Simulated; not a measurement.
# A free layer of Sc2CO2

Method: DFT PBE+D3(BJ), scalar-relativistic, plane waves, PAW.

## 1. The starting structure

The structure is trigonal, space group P-3m1 (No. 164). Conventional cell: a = 3.351 Å, b = 3.351 Å, c = 34.000 Å, α = 90.00°, β = 90.00°, γ = 120.00°. Sc (site symmetry 3m) is surrounded by 3 O at 2.07 Å and 3 C at 2.34 Å. Around C (site symmetry -3m) lie 2 O at 2.04 Å and 6 Sc at 2.34 Å. O (site symmetry 3m) is surrounded by 1 C at 2.04 Å and 3 Sc at 2.07 Å.

Coordinates:

```cif
data_structure
_symmetry_space_group_name_H-M 'P-3m1'
_symmetry_Int_Tables_number 164
_cell_length_a 3.3508
_cell_length_b 3.3508
_cell_length_c 34.0000
_cell_angle_alpha 90.000
_cell_angle_beta 90.000
_cell_angle_gamma 120.000
_cell_volume 330.61
loop_
_atom_site_label
_atom_site_type_symbol
_atom_site_symmetry_multiplicity
_atom_site_Wyckoff_symbol
_atom_site_fract_x
_atom_site_fract_y
_atom_site_fract_z
_atom_site_occupancy
Sc1 Sc 2 d 0.33333 0.66667 0.53848 1
C1 C 1 b 0.00000 0.00000 0.50000 1
O1 O 2 c 0.00000 0.00000 0.56007 1
```

This is the layer as relaxed in an earlier run (-5662.6654 eV a cell), gap on the mesh 2.13 eV, ionisation potential 5.24 eV, electron affinity 3.11 eV.

## 2. The same atoms with PBE+D3(BJ) with spin-orbit coupling

The sheet is isolated along c: the input cuts the Coulomb interaction between periodic copies.

Contents of input.yaml:

```yaml
crystal:
  lattice:
    - [3.3508239319, 0.0, 0.0]
    - [-1.6754119659, 2.9018986486, 0.0]
    - [0.0, 0.0, 34.0]
  atoms:
    - { symbol: Sc, position: [0.3333333333, 0.6666666667, 0.5384806817] }
    - { symbol: Sc, position: [0.6666666667, 0.3333333333, 0.4615193183] }
    - { symbol: C, position: [0.0, 0.0, 0.5] }
    - { symbol: O, position: [0.0, 0.0, 0.5600698957] }
    - { symbol: O, position: [0.0, 0.0, 0.4399301043] }
  periodic: [true, true, false]
basis:
  ecutwfc: 420
kpoints:
  mp_grid: { grid: [9, 9, 1] }
  band_path:
    path:
      - [0, 0, 0]
      - [0.5, 0, 0]
      - [0.333333333333, 0.333333333333, 0]
      - [0, 0, 0]
    npoints: 16
hamiltonian:
  xc: pbe
  dispersion: d3bj
scf:
  occupations: { method: gaussian, width: 0.02 }
output:
  forces: true
  stress: true
  eigenvalues: true
  populations: true
magnetization:
  noncollinear: true
  spin_orbit: true
```

Q: Estimate wall time and peak memory on 1 thread of an x86-64 CPU, shared host.

About 82 s, with a peak of 1.2 GiB.
